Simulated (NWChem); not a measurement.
Species: C3H7N; SMILES C=CCN

```xyz
11

C      0.0220     1.8531    -0.2341
C      0.2806     0.6824     0.3493
C     -0.5244    -0.5673     0.1682
N      0.3349    -1.6872    -0.1676
H     -0.8266     1.9771    -0.9155
H      0.6426     2.7343    -0.0506
H      1.1452     0.5798     1.0167
H     -1.0163    -0.8021     1.1304
H     -1.3448    -0.3663    -0.5541
H      0.7353    -1.5569    -1.0947
H     -0.1972    -2.5536    -0.1967
```
Atoms are numbered in this order, from 1.

Program: NWChem. Geometry optimised at PBE0/def2-SVP; all other runs use it. 

```csv
quantity,level,value
−ε(HOMO) (eV),PBE/def2-SVP,[?]
dipole in solution (D) in water,"PBE0/def2-SVP, SMD",1.70
"vertical, lowest excitation, singlet (eV)","PBE/def2-SVPD, TDA",[?]
"isotropic polarisability (bohr³), static",PBE/def2-SVPD,50.6
dipole (D),PBE0/def2-SVP,1.31
highest harmonic frequency (cm⁻¹),PBE0/def2-SVP,[?]
```

### Question
Some entries are withheld; supply them.

### Answer

- −ε(HOMO) (eV), value: 5.11
- vertical, lowest excitation, singlet (eV), value: 4.79
- highest harmonic frequency (cm⁻¹), value: 3630
